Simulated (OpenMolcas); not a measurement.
**C9H20 (2,2,4,4-tetramethylpentane), step by step**

Wanted: the energy (HF/ANO-XS-MB), then the vertical excitations (CASSCF(4,4)/ANO-XS-VDZ), then the vertical excitations (CASPT2(4,4)/ANO-XS-VDZ) of C9H20 (2,2,4,4-tetramethylpentane). 

The results are computed with OpenMolcas 26.06.

## (1) The molecule

C9H20: 29 atoms, total charge 0, spin state singlet. As SMILES, `CC(C)(C)CC(C)(C)C`. The coordinates come from a GFN2-xTB relaxation. This is one conformer, not always the lowest.

Some bond lengths: C1–C2 1.537 Å, C2–C3 1.528 Å, C2–C4 1.532 Å, C2–C5 1.547 Å, C5–C6 1.547 Å, C6–C7 1.538 Å, C6–C8 1.532 Å, C6–C9 1.528 Å, C1–H10 1.088 Å, C1–H11 1.088 Å, C1–H12 1.088 Å, C3–H13 1.087 Å, C3–H14 1.089 Å, C3–H15 1.086 Å, C4–H16 1.084 Å, C4–H17 1.088 Å. Some angles: C1–C2–C3 107.8°, C1–C2–C4 107.4°, C1–C2–C5 105.9°, C3–C2–C4 109.3°, C3–C2–C5 113.8°, C4–C2–C5 112.1°, C2–C5–C6 124.0°, C5–C6–C7 105.9°, C5–C6–C8 112.2°, C5–C6–C9 113.9°.

## (2) The energy at HF/ANO-XS-MB (DKH2) (run 1)

File step1.inp:

```
* C9H20 Hartree-Fock

&GATEWAY
 COORD
 29
 angstrom
 C       -1.099140      -0.731070      -2.350810
 C       -0.618830      -0.830750      -0.893910
 C        0.541290      -1.824740      -0.850150
 C       -1.785340      -1.375650      -0.063500
 C       -0.226960       0.606230      -0.476350
 C        0.574960       0.947220       0.801790
 C        0.452060       2.468950       0.983890
 C        2.065040       0.623310       0.653660
 C        0.035480       0.279920       2.066190
 H       -1.916790      -0.018810      -2.438650
 H       -1.451620      -1.697970      -2.703610
 H       -0.291480      -0.406920      -3.003840
 H        1.398320      -1.442110      -1.398480
 H        0.236050      -2.763380      -1.309860
 H        0.841680      -2.040110       0.171010
 H       -1.489550      -1.593140       0.956840
 H       -2.606520      -0.662540      -0.040260
 H       -2.153100      -2.299300      -0.507150
 H       -1.164900       1.165690      -0.420140
 H        0.341800       1.033360      -1.307060
 H        1.040670       2.800710       1.836560
 H        0.810000       2.992230       0.099740
 H       -0.583330       2.756030       1.155500
 H        2.619540       1.052310       1.486790
 H        2.249040      -0.445360       0.648820
 H        2.460640       1.045770      -0.267400
 H        0.538860       0.690750       2.939850
 H        0.213230      -0.791560       2.057090
 H       -1.031100       0.460900       2.173450
 BASIS=ANO-XS-MB
 GROUP=NoSym

&SEWARD
 RELATIVISTIC=R02E00

&SCF
 PRORBITALS=0
```

Launch:

```sh
export MOLCAS_MEM=1860
pymolcas step1.inp > step1.log
```

The log of the run:

```text
--- Start Module: gateway ---
[...]
--- Stop Module: gateway /rc=_RC_ALL_IS_WELL_ ---
--- Start Module: seward ---
[...]
      Basis functions           65
--- Stop Module: seward /rc=_RC_ALL_IS_WELL_ ---
[...]
--- Start Module: scf ---
[...]
       Convergence after   8 Iterations
[...]
::    Total SCF energy                               -351.6562583666
[...]
      Total spin, S                                     0.0000000000
[...]
      Total electronic charge=   74.000000
      Total            charge=   -0.000000
[...]
      Dipole Moment (debye):
      Origin of the operator (angstrom)=   -0.0053    0.0140   -0.0111
                   X= -5.7267E-02               Y=  1.5384E-01               Z= -1.2068E-01           Total=  2.0374E-01
      Quadrupole Moment (debye*angstrom):
[...]
--- Stop Module: scf /rc=_RC_ALL_IS_WELL_ ---
[...]
```

It took 3.6 s on 1 thread of Intel Xeon 6975P-C (Granite Rapids), shared host; peak memory 0.41 GiB.

## (3) The excited states at CASSCF(4,4)/ANO-XS-VDZ (DKH2, RICD fitting, 3 states averaged) (run 2)

File step2.input:

```
>>> EXPORT MOLCAS_PRINT=2

&GATEWAY
 COORD
 29
 angstrom
 C       -1.099140      -0.731070      -2.350810
 C       -0.618830      -0.830750      -0.893910
 C        0.541290      -1.824740      -0.850150
 C       -1.785340      -1.375650      -0.063500
 C       -0.226960       0.606230      -0.476350
 C        0.574960       0.947220       0.801790
 C        0.452060       2.468950       0.983890
 C        2.065040       0.623310       0.653660
 C        0.035480       0.279920       2.066190
 H       -1.916790      -0.018810      -2.438650
 H       -1.451620      -1.697970      -2.703610
 H       -0.291480      -0.406920      -3.003840
 H        1.398320      -1.442110      -1.398480
 H        0.236050      -2.763380      -1.309860
 H        0.841680      -2.040110       0.171010
 H       -1.489550      -1.593140       0.956840
 H       -2.606520      -0.662540      -0.040260
 H       -2.153100      -2.299300      -0.507150
 H       -1.164900       1.165690      -0.420140
 H        0.341800       1.033360      -1.307060
 H        1.040670       2.800710       1.836560
 H        0.810000       2.992230       0.099740
 H       -0.583330       2.756030       1.155500
 H        2.619540       1.052310       1.486790
 H        2.249040      -0.445360       0.648820
 H        2.460640       1.045770      -0.267400
 H        0.538860       0.690750       2.939850
 H        0.213230      -0.791560       2.057090
 H       -1.031100       0.460900       2.173450
 BASIS
 ANO-XS-MB
 GROUP
 NoSym

&SEWARD
 RELATIVISTIC
 R02E00

&RASSCF
 FILEORB
 $CurrDir/step1.ScfOrb
 SPIN
 1
 NACTEL
 4 0 0
 INACTIVE
 35
 RAS2
 4
 CIROOT
 3 3 1
 ORBLISTING
 Nothing
>>> COPY $Project.RunFile RUNFIL1
>>> COPY $Project.RasOrb INPORB

&GATEWAY
 COORD
 29
 angstrom
 C       -1.099140      -0.731070      -2.350810
 C       -0.618830      -0.830750      -0.893910
 C        0.541290      -1.824740      -0.850150
 C       -1.785340      -1.375650      -0.063500
 C       -0.226960       0.606230      -0.476350
 C        0.574960       0.947220       0.801790
 C        0.452060       2.468950       0.983890
 C        2.065040       0.623310       0.653660
 C        0.035480       0.279920       2.066190
 H       -1.916790      -0.018810      -2.438650
 H       -1.451620      -1.697970      -2.703610
 H       -0.291480      -0.406920      -3.003840
 H        1.398320      -1.442110      -1.398480
 H        0.236050      -2.763380      -1.309860
 H        0.841680      -2.040110       0.171010
 H       -1.489550      -1.593140       0.956840
 H       -2.606520      -0.662540      -0.040260
 H       -2.153100      -2.299300      -0.507150
 H       -1.164900       1.165690      -0.420140
 H        0.341800       1.033360      -1.307060
 H        1.040670       2.800710       1.836560
 H        0.810000       2.992230       0.099740
 H       -0.583330       2.756030       1.155500
 H        2.619540       1.052310       1.486790
 H        2.249040      -0.445360       0.648820
 H        2.460640       1.045770      -0.267400
 H        0.538860       0.690750       2.939850
 H        0.213230      -0.791560       2.057090
 H       -1.031100       0.460900       2.173450
 BASIS
 ANO-XS-VDZ
 GROUP
 NoSym
 RICD

&SEWARD
 RELATIVISTIC
 R02E00
>>> COPY $Project.RunFile RUNFIL2

&EXPBAS

&RASSCF
 FILEORB
 $Project.ExpOrb
 SPIN
 1
 NACTEL
 4 0 0
 INACTIVE
 35
 RAS2
 4
 CIROOT
 3 3 1
 ORBLISTING
 Nothing
 ORBAPPEAR
 Compact
```

Launch:

```sh
export MOLCAS_MEM=1860
pymolcas step2.input > step2.log
```

The log of the run:

```text
--- Start Module: gateway ---
[...]
--- Stop Module: gateway /rc=_RC_ALL_IS_WELL_ ---
[...]
      Basis functions           65
[...]
      Number of active orbitals                  4
[...]
      Spin quantum number                      0.0
[...]
      Active orbitals                            4
[...]
      Number of CSFs                            20
[...]
      Number of root(s) required                 3
[...]
      Convergence after 58 iterations
[...]
      printout of CI-coefficients larger than  0.05 for root  1
      energy=    -351.660810
      conf/sym  1111     Coeff  Weight
             1  2200   0.99730 0.99461
[...]
      Natural orbitals and occupation numbers for root  1
      sym 1:   1.997698   1.992983   0.002854   0.006465
      Natural orbitals and occupation numbers for root  2
      sym 1:   1.938189   1.060055   0.939311   0.062445
      Natural orbitals and occupation numbers for root  3
      sym 1:   1.042909   1.957315   0.955774   0.044003
      ************************************************************************************************************************
      *                                                    Final results                                                     *
[...]
::    RASSCF root number  1 Total energy:   -351.66080984
::    RASSCF root number  2 Total energy:   -351.05650840
::    RASSCF root number  3 Total energy:   -351.04699444
[...]
      Basis functions          121
[...]
--- Start Module: expbas ---
[...]
      Convergence after 48 iterations
[...]
      Natural orbitals and occupation numbers for root  1
      sym 1:   1.999738   1.989475   0.000216   0.010571
      Natural orbitals and occupation numbers for root  2
      sym 1:   1.016531   1.992611   0.982790   0.008069
      Natural orbitals and occupation numbers for root  3
      sym 1:   1.994993   1.065590   0.933488   0.005928
      ************************************************************************************************************************
      *                                                    Final results                                                     *
[...]
::    RASSCF root number  1 Total energy:   -352.43163889
::    RASSCF root number  2 Total energy:   -352.03409489
::    RASSCF root number  3 Total energy:   -352.01557955
[...]
      Total electronic charge=   74.000000
      Total            charge=   -0.000000
[...]
      Dipole Moment (debye):
      Origin of the operator (angstrom)=   -0.0053    0.0140   -0.0111
                   X= -1.0386E-01               Y= -1.1236E+00               Z= -1.4346E-02           Total=  1.1284E+00
      Quadrupole Moment (debye*angstrom):
[...]
```

It took 27 s on 1 thread of Intel Xeon 6975P-C (Granite Rapids), shared host; peak memory 0.41 GiB.

The roots found:

| excited state | energy (eV) |
| --- | --- |
| 1 | 10.818 |
| 2 | 11.322 |

## (4) The vertical excitations at CASPT2(4,4)/ANO-XS-VDZ (DKH2, RICD fitting, ipea shift 0.25 Eh, pt2 variant MS, 3 states averaged) (run 3)

File step3.inp:

```
* C9H20 CASPT2

&GATEWAY
  Coord
  29
  angstrom
  C       -1.099140      -0.731070      -2.350810
  C       -0.618830      -0.830750      -0.893910
  C        0.541290      -1.824740      -0.850150
  C       -1.785340      -1.375650      -0.063500
  C       -0.226960       0.606230      -0.476350
  C        0.574960       0.947220       0.801790
  C        0.452060       2.468950       0.983890
  C        2.065040       0.623310       0.653660
  C        0.035480       0.279920       2.066190
  H       -1.916790      -0.018810      -2.438650
  H       -1.451620      -1.697970      -2.703610
  H       -0.291480      -0.406920      -3.003840
  H        1.398320      -1.442110      -1.398480
  H        0.236050      -2.763380      -1.309860
  H        0.841680      -2.040110       0.171010
  H       -1.489550      -1.593140       0.956840
  H       -2.606520      -0.662540      -0.040260
  H       -2.153100      -2.299300      -0.507150
  H       -1.164900       1.165690      -0.420140
  H        0.341800       1.033360      -1.307060
  H        1.040670       2.800710       1.836560
  H        0.810000       2.992230       0.099740
  H       -0.583330       2.756030       1.155500
  H        2.619540       1.052310       1.486790
  H        2.249040      -0.445360       0.648820
  H        2.460640       1.045770      -0.267400
  H        0.538860       0.690750       2.939850
  H        0.213230      -0.791560       2.057090
  H       -1.031100       0.460900       2.173450
  Basis
  ANO-XS-VDZ
  Group
  NoSym
  RICD

&SEWARD
  Relativistic
  R02E00

&RASSCF
  FileOrb
  $CurrDir/step2.RasOrb
  Spin
  1
  Nactel
  4 0 0
  Inactive
  35
  Ras2
  4
  CIRoot
  3 3 1
  OrbListing
  Nothing
  OrbAppear
  Compact

&CASPT2
  Multistate
  all
  Imaginary
  0.2

&RASSI
  NrOfJobIphs
  1 all
  IphNames
  JOBMIX
  EJob
```

Launch:

```sh
export MOLCAS_MEM=1860
pymolcas step3.inp > step3.log
```

The log of the run:

```text
--- Start Module: gateway ---
[...]
--- Stop Module: gateway /rc=_RC_ALL_IS_WELL_ ---
[...]
      Basis functions          121
[...]
      Number of active orbitals                  4
[...]
      Spin quantum number                      0.0
[...]
      Active orbitals                            4
[...]
      Number of CSFs                            20
[...]
      Number of root(s) required                 3
[...]
      Convergence after  4 iterations
[...]
      printout of CI-coefficients larger than  0.05 for root  1
      energy=    -352.431638
      conf/sym  1111     Coeff  Weight
             1  2200   0.99619 0.99239
             8  2002  -0.07107 0.00505
[...]
      Natural orbitals and occupation numbers for root  1
      sym 1:   1.999738   1.989474   0.000216   0.010572
      Natural orbitals and occupation numbers for root  2
      sym 1:   1.016523   1.992608   0.982797   0.008072
      Natural orbitals and occupation numbers for root  3
      sym 1:   1.994994   1.065597   0.933482   0.005928
      ************************************************************************************************************************
      *                                                    Final results                                                     *
[...]
::    RASSCF root number  1 Total energy:   -352.43163846
::    RASSCF root number  2 Total energy:   -352.03409832
[...]
      Total electronic charge=   74.000000
      Total            charge=   -0.000000
[...]
      Dipole Moment (debye):
      Origin of the operator (angstrom)=   -0.0053    0.0140   -0.0111
                   X= -1.0455E-01               Y= -1.1235E+00               Z= -1.3904E-02           Total=  1.1284E+00
      Quadrupole Moment (debye*angstrom):
[...]
--- Start Module: caspt2 ---
[...]
::    MS-CASPT2 Root  3     Total energy:   -352.89452260
[...]
--- Stop Module: caspt2 /rc=_RC_ALL_IS_WELL_ ---
[...]
--- Start Module: rassi ---
[...]
::    RASSI State    1     Total energy:    -353.27103085762087
::    RASSI State    2     Total energy:    -352.91215953290850
::    RASSI State    3     Total energy:    -352.89452259755058
[...]
  SPIN-FREE ENERGIES:
  (Shifted by EMIN (a.u.) =       -353.2710308576)
 SF State       Relative EMIN(au)   Rel lowest level(eV)    D:o, cm**(-1)
     1             0.0000000000        0.0000000000              0.0000
     2             0.3588713247        9.7653862294          78763.1517
     3             0.3765082601       10.2453116896          82634.0116
[...]
--- Stop Module: rassi /rc=_RC_ALL_IS_WELL_ ---
[...]
```

Wall time 19 s (1 thread of Intel Xeon 6975P-C (Granite Rapids), shared host); peak memory 0.1 GiB.

The roots found:

| excited state | energy (eV) | strength |
| --- | --- | --- |
| 1 | 9.765 | 0.0046 |
| 2 | 10.245 | 0.0909 |

## (5) Results

| quantity | value |
| --- | --- |
| run 1, HF/ANO-XS-MB: total energy | -351.65626 Eh |
| run 1, HF/ANO-XS-MB: dipole moment | 0.20 D |
| run 1, HF/ANO-XS-MB: HOMO energy | -13.97 eV |
| run 1, HF/ANO-XS-MB: LUMO energy | 9.26 eV |
| run 1, HF/ANO-XS-MB: HOMO–LUMO gap | 23.23 eV |
| run 2, CASSCF(4,4)/ANO-XS-VDZ: energy of the lowest of 3 roots | -352.43164 Eh |
| run 2, CASSCF(4,4)/ANO-XS-VDZ: dipole moment (CASSCF density) | 0.18 D |
| run 2, CASSCF(4,4)/ANO-XS-VDZ: lowest excitation energy within this active space | 10.82 eV |
| run 3, CASPT2(4,4)/ANO-XS-VDZ: energy of the lowest of 3 roots | -353.27103 Eh |
| run 3, CASPT2(4,4)/ANO-XS-VDZ: dipole moment (CASSCF density) | 0.18 D |
| run 3, CASPT2(4,4)/ANO-XS-VDZ: lowest excitation energy within this active space | 9.77 eV |

The orbitals (run 2, CASSCF(4,4)/ANO-XS-VDZ) are averaged over several states, so each root lies above its own optimum (it can stand above Hartree-Fock), and forces and dipoles share that bias. The basis has no diffuse functions, so Rydberg states are missing or pushed up, and the true lowest state may lie lower. The brightest of the 2 transitions from the ground state lies at 10.25 eV (121 nm, f = 0.091); the lowest, at 9.77 eV, has f = 0.005.
